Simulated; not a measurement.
# N₂ on a two-dimensional sheet of HfS₂ of the 1T type: a line through an energy map, part 2 of 3

How does the energy of N₂ on a two-dimensional sheet of HfS₂ of the 1T type (12 atoms of substrate and one adsorbate in a 2 × 2 cell) vary with height of the N2 axis above the plane of S5, at distance N13-N14 = 1.100 Å?

DFT PBE+D3(BJ), scalar-relativistic, plane waves, PAW.

### 7 Grid point (1.100 Å, 3.00 Å)

File input.yaml:

```yaml
crystal:
  lattice:
    - [7.2368771685, -1.0e-10, 0.0]
    - [-3.6184385842, 6.2673194721, 0.0]
    - [0.0, 0.0, 20.9110906671]
  atoms:
    - { symbol: Hf, position: [0.0, 0.0, 0.2608924336] }
    - { symbol: Hf, position: [0.0, 0.5, 0.2608924336] }
    - { symbol: Hf, position: [0.5, 0.0, 0.2608924336] }
    - { symbol: Hf, position: [0.5, 0.5, 0.2608924336] }
    - { symbol: S, position: [0.1666666667, 0.3333333333, 0.3304988141] }
    - { symbol: S, position: [0.1666666667, 0.8333333333, 0.3304988141] }
    - { symbol: S, position: [0.6666666667, 0.3333333333, 0.3304988141] }
    - { symbol: S, position: [0.6666666667, 0.8333333333, 0.3304988141] }
    - { symbol: S, position: [0.3333333333, 0.1666666667, 0.1912860531] }
    - { symbol: S, position: [0.3333333333, 0.6666666667, 0.1912860531] }
    - { symbol: S, position: [0.8333333333, 0.1666666667, 0.1912860531] }
    - { symbol: S, position: [0.8333333333, 0.6666666667, 0.1912860531] }
    - { symbol: "N", position: [0.2573337016, 0.6666666667, 0.4739633539] }
    - { symbol: "N", position: [0.4093329651, 0.6666666667, 0.4739633539] }
basis:
  ecutwfc: 420
kpoints:
  mp_grid: { grid: [6, 6, 1] }
hamiltonian:
  xc: pbe
  pseudopotentials: { kind: paw, paw: { folder: soft_1 } }
  dispersion: d3bj
scf:
  occupations: { method: gaussian, width: 0.05 }
output:
  forces: true
  eigenvalues: true
efield:
  axis: 3
  dipole_correction: true
  ramp_width: 0.04
```

The run is started by

```sh
> dft run input.yaml --threads 2 --pin off --max-ram 6144MiB --backend cpu --events-out ev --progress --plain --runs-dir out
```

Log:

```text
[... 39 lines left out ...]
SCF 1 converged in 11 iterations: F = -70895.068581 eV  dr2 = 7.69e-9
SCF converged after 11 iterations
Free energy (F): -70895.068581 eV
Harris-Foulkes:  -70895.068581 eV  (|F-HF|=3.62e-9)
Internal energy: -70895.068581 eV  (E = F + TS)
E sigma→0 (E₀):  -70895.068581 eV
Fermi energy:    -1.369277 eV
Dipole field:    D = 0.001289 V/Å  (p = 0.006754 e·Å, saw-weighted, corrected)
Work function:   Φ+ = 5.7099 eV   Φ− = 5.7369 eV
Levels:          The Fermi level and band energies are counted from a zero that moves with the ramp; work functions are not
--- Per-component energies (eV) ---
  E_band       = -2602.129481
  E_kinetic    = 2709.975250
  E_local      = -145913.230137  (includes V_loc(G=0)·N_el)
  E_nonlocal   = 594.751368
  E_hartree    = 71091.620097
  E_xc         = -1888.720108
  E_vxc        = -1820.669111  (∫ρ·V_xc dr)
  E_paw        = -35915.574669  (= ΣΔE_a)
  E_vpaw       = -356.452416  (= ΣTr[D̂ρ^β])
  E_aug_tail   = 0.001980  (compensation charges beyond the density's cutoff)
  E_efield     = 0.000004  (sawtooth field / dipole correction)
  E_vefield    = 0.255735  (∫n·V_field dr)
  E_ewald      = 38429.002286
  E_disp       = -2.894653  (pairwise vdW)
  E_smearing   = -0.000000  (= −TS)
  E_closure    = 0.000000  (closes the sum)
  Σ components = -70895.068581   (vs F -70895.068581, Δ=0.00e0)
--- Forces (eV/Å), atoms counted from 1 ---
  atom   1  Hf    -0.00000000    -0.00619901     0.00320344
  atom   2  Hf    -0.00332059     0.00393976     0.00379210
  atom   3  Hf    -0.00000000    -0.00990278     0.01577475
  atom   4  Hf     0.00332059     0.00393976     0.00379210
  atom   5  S     -0.00000000    -0.01668545    -0.01479336
  atom   6  S     -0.01536586     0.01379984    -0.03732985
  atom   7  S      0.00000000     0.00121083     0.00781614
  atom   8  S      0.01536586     0.01379984    -0.03732985
  atom   9  S     -0.00285059     0.00473091    -0.00308857
  atom  10  S     -0.00000000    -0.00201684     0.00482172
  atom  11  S      0.00285059     0.00473091    -0.00308857
  atom  12  S     -0.00000000    -0.00058917     0.00356137
  atom  13  N     -0.32848389    -0.00537928     0.02645142
  atom  14  N      0.32848389    -0.00537928     0.02645142
  max |Σ_I F_I| component: 3.42e-5 eV/Å
--- Band table (eV; the first three rows and the last of 13) ---
  k-point 0: bands = ["-63.9282", "-63.9224", "-63.9219", "-63.9190", "-32.6679", "-32.6662", "-32.6659", "-32.5789", "-32.5402", "-32.5394", "-32.5373", "-32.5134", "-32.5128", "-32.5121", "-32.4674", "-32.4672", "-23.8260", "-14.8571", "-14.0482", "-13.9818", "-13.9807", "-13.9803", "-13.8602", "-13.8502", "-13.8497", "-13.8469", "-13.8451", "-13.8449", "-13.8446", "-13.8435", "-13.8433", "-13.8426", "-13.8386", "-13.8386", "-13.8325", "-13.8323", "-13.8321", "-13.8297", "-13.8297", "-13.8249", "-13.8241", "-13.8238", "-13.8225", "-13.8222", "-13.8206", "-13.8191", "-13.7323", "-13.7298", "-13.7282", "-13.2523", "-13.0723", "-13.0702", "-13.0688", "-9.1373", "-7.3142", "-7.2564", "-6.7607", "-6.7597", "-6.7435", "-6.1531", "-5.8329", "-5.0303", "-5.0303", "-5.0269", "-4.5909", "-4.5907", "-4.4027", "-4.4026", "-4.4018", "-4.3194", "-4.3159", "-4.3130", "-3.2973", "-3.2969", "-3.2817", "-3.0264", "-3.0262", "-3.0252", "-2.8664", "-1.9736", "-1.9730", "-0.7658", "-0.7645", "-0.7572", "0.0853", "0.0853", "0.7996", "2.1860", "2.1897", "2.1901", "2.2607", "2.2796", "2.2808", "2.3539", "2.3780", "3.4076", "3.7147", "3.7193"]
  k-point 1: bands = ["-63.9278", "-63.9227", "-63.9219", "-63.9191", "-32.6600", "-32.6583", "-32.6536", "-32.5763", "-32.5422", "-32.5395", "-32.5380", "-32.5206", "-32.5205", "-32.5096", "-32.4811", "-32.4703", "-23.8260", "-14.7799", "-14.0410", "-13.9946", "-13.9801", "-13.9796", "-13.8776", "-13.8648", "-13.8645", "-13.8594", "-13.8507", "-13.8497", "-13.8471", "-13.8446", "-13.8442", "-13.8436", "-13.8429", "-13.8418", "-13.8417", "-13.8376", "-13.8348", "-13.8327", "-13.8325", "-13.8320", "-13.8301", "-13.8298", "-13.8250", "-13.8235", "-13.8218", "-13.8207", "-13.6897", "-13.6569", "-13.6565", "-13.2634", "-13.1606", "-13.1112", "-13.1108", "-9.1374", "-7.3071", "-7.2572", "-6.6230", "-6.6149", "-6.5423", "-6.0869", "-5.8120", "-5.1320", "-5.1311", "-5.1259", "-4.7700", "-4.5486", "-4.3781", "-4.3772", "-4.3751", "-4.3112", "-4.2661", "-4.2648", "-3.3921", "-3.3917", "-3.2698", "-3.2669", "-3.2147", "-3.0341", "-2.7003", "-2.4884", "-2.1764", "-0.7124", "-0.4571", "-0.4529", "0.1096", "0.3395", "0.9596", "2.0060", "2.0223", "2.0710", "2.2221", "2.2304", "2.2379", "2.3549", "2.3979", "3.2726", "3.6392", "3.6782"]
  k-point 2: bands = ["-63.9266", "-63.9236", "-63.9219", "-63.9194", "-32.6417", "-32.6398", "-32.6180", "-32.5692", "-32.5491", "-32.5416", "-32.5409", "-32.5374", "-32.5366", "-32.5180", "-32.5014", "-32.4786", "-23.8260", "-14.5676", "-14.0731", "-14.0197", "-13.9776", "-13.9767", "-13.9450", "-13.9048", "-13.9042", "-13.8575", "-13.8523", "-13.8496", "-13.8474", "-13.8447", "-13.8435", "-13.8418", "-13.8413", "-13.8402", "-13.8383", "-13.8355", "-13.8352", "-13.8345", "-13.8326", "-13.8319", "-13.8302", "-13.8275", "-13.8247", "-13.8236", "-13.8221", "-13.8166", "-13.6903", "-13.5237", "-13.5233", "-13.3090", "-13.2941", "-13.2200", "-13.2195", "-9.1375", "-7.2982", "-7.2585", "-6.2621", "-6.2601", "-6.0479", "-5.9443", "-5.6860", "-5.2993", "-5.2940", "-5.2137", "-5.0864", "-4.5166", "-4.4584", "-4.4581", "-4.4457", "-4.3343", "-4.1663", "-4.1663", "-3.9581", "-3.9571", "-3.4952", "-3.2423", "-3.2407", "-3.0164", "-2.8868", "-2.5607", "-2.4799", "-0.5724", "-0.0564", "0.1528", "0.1579", "0.8610", "1.3270", "1.5459", "1.5564", "1.7774", "2.0059", "2.1929", "2.2005", "2.3671", "2.4070", "2.9284", "3.4915", "3.4929"]
  k-point 12: bands = ["-63.9258", "-63.9238", "-63.9226", "-63.9193", "-32.6302", "-32.6170", "-32.5952", "-32.5723", "-32.5631", "-32.5527", "-32.5472", "-32.5460", "-32.5354", "-32.5239", "-32.5020", "-32.4884", "-23.8260", "-14.3867", "-14.1397", "-14.0283", "-13.9996", "-13.9637", "-13.9518", "-13.9364", "-13.9126", "-13.8560", "-13.8529", "-13.8509", "-13.8471", "-13.8457", "-13.8421", "-13.8407", "-13.8395", "-13.8382", "-13.8372", "-13.8369", "-13.8350", "-13.8333", "-13.8327", "-13.8322", "-13.8309", "-13.8285", "-13.8278", "-13.8254", "-13.8222", "-13.7900", "-13.7060", "-13.5559", "-13.3901", "-13.3635", "-13.3460", "-13.3213", "-13.2209", "-9.1394", "-7.2948", "-7.2573", "-6.0629", "-5.9488", "-5.8266", "-5.6865", "-5.5439", "-5.3889", "-5.3574", "-5.2529", "-5.2292", "-4.9440", "-4.6348", "-4.5306", "-4.4849", "-4.2636", "-4.2597", "-4.0849", "-3.9493", "-3.9409", "-3.8392", "-3.5148", "-3.2556", "-2.9988", "-2.8999", "-2.6846", "-2.4571", "-0.1781", "0.0919", "0.2919", "0.6354", "0.8091", "1.0714", "1.2557", "1.4956", "1.7214", "1.9598", "2.0863", "2.2900", "2.3422", "2.4251", "3.0601", "3.1887", "3.2825"]
```

Run time: 2.5 min. Hardware: 2 threads of Arm Neoverse N1, shared host; peak memory 1.7 GiB.

From the log: gap on the mesh 1.21 eV; ionisation potential 6.31 eV (top face), 6.34 eV (bottom face); electron affinity 5.11 eV (top face), 5.13 eV (bottom face); dipole along +c 0.007 e·Å per cell.

(Part 2 of 3 ends here.)
